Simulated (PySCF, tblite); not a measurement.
# C5H6NO2S−: geometry, infrared bands and NMR shifts

Aim: predict the infrared bands and NMR shifts of C5H6NO2S− (`C=N/C(=C/C(=O)[S-])OC`).

Computed with tblite 0.8.0 and PySCF 2.14.0, with density-fitted response routines of our own, on a single molecule in the gas phase. Atoms are numbered from 0 throughout.

### Step 1. Starting geometry

15 atoms, charge -1, multiplicity 1; geometry from: force field or distance geometry start.

Bonds of the start (Å): C0–N1 1.29, N1–C2 1.36, C2–C3 1.34, C3–C4 1.47, C4–O5 1.23, C4–S6 1.83, C2–O7 1.39, O7–C8 1.42, C0–H9 1.12, C0–H10 1.10, C3–H11 1.09, C8–H12 1.10, C8–H13 1.09, C8–H14 1.09.

### Step 2. Geometry optimisation with GFN2-xTB

Job settings and geometry (Å):

```
{"job": {"kind": "relax", "xc": "GFN2-xTB", "basis": "xTB"}, "charge": -1, "multiplicity": 1}
C     -0.127500    -0.207000     2.472200
N      0.530100    -0.636800     1.451000
C     -0.009600    -0.336700     0.244200
C     -0.268100    -1.306300    -0.647100
C     -0.852500    -1.116200    -1.977000
O     -1.075100    -0.021600    -2.488000
S     -1.278100    -2.520900    -3.065900
O     -0.328900     0.989000    -0.025900
C      0.853900     1.721100    -0.314900
H     -1.086100     0.361000     2.398300
H      0.231000    -0.401800     3.490200
H     -0.033400    -2.342000    -0.381300
H      0.547200     2.743000    -0.578200
H      1.503000     1.783800     0.560800
H      1.389800     1.299200    -1.160400
```

The run is started by

```console
OMP_NUM_THREADS=1 python probes_run.py task.json out
```

One launch serves the whole session: the jobs run in the order shown.

**Question.** This job is followed by: GFN2-xTB harmonic vibrations, gas phase; GIAO PBE0/pcSseg-1 NMR shielding, non-relativistic, gas phase. What will the session give for the following? strongest single infrared mode (GFN2-xTB); zero-point energy (GFN2-xTB); ¹³C shifts against TMS (PBE0/pcSseg-1); ¹H shifts against TMS (PBE0/pcSseg-1, means over atoms taken as alike); ¹⁵N shifts against NH3 (PBE0/pcSseg-1); ¹⁷O shifts against H2O (PBE0/pcSseg-1); ³³S shifts against CS2 (PBE0/pcSseg-1).

The runs gave:

| quantity | value |
| --- | --- |
| strongest single infrared mode (GFN2-xTB) | 1660 cm⁻¹, 533 km/mol |
| zero-point energy (GFN2-xTB) | 63.8 kcal/mol |
| ¹³C shifts against TMS (PBE0/pcSseg-1) | 212.2, 145.6, 134.1, 131.3, 62.8 ppm |
| ¹H shifts against TMS (PBE0/pcSseg-1, means over atoms taken as alike) | 7.12, 7.01, 6.38, 4.36 ppm |
| ¹⁵N shifts against NH3 (PBE0/pcSseg-1) | 401.6 ppm |
| ¹⁷O shifts against H2O (PBE0/pcSseg-1) | 559.9, 61.9 ppm |
| ³³S shifts against CS2 (PBE0/pcSseg-1) | 319 ppm |

In words: The optimisation took 95 steps and gained 0.786 eV; among the close pairs (by a distance rule), C4–S6 changed most, from 1.828 to 1.702 Å. No mode is imaginary among the 39: a minimum at this level. The strongest single mode, at 1660 cm⁻¹, moves mainly C4 and O5. Unscaled tight-binding wavenumbers are off by several per cent, some by more. Its intensities can rank the bands wrongly. At PBE0/pcSseg-1: Shielding is most anisotropic at O5 (span 1001 ppm, paramagnetic term -626 ppm).

Wall-clock with 15 atoms in the input: PBE0/pcSseg-1 NMR shielding in PySCF, 37 s, on one thread of Arm Neoverse V1. The hosts were shared, so the times are rough.
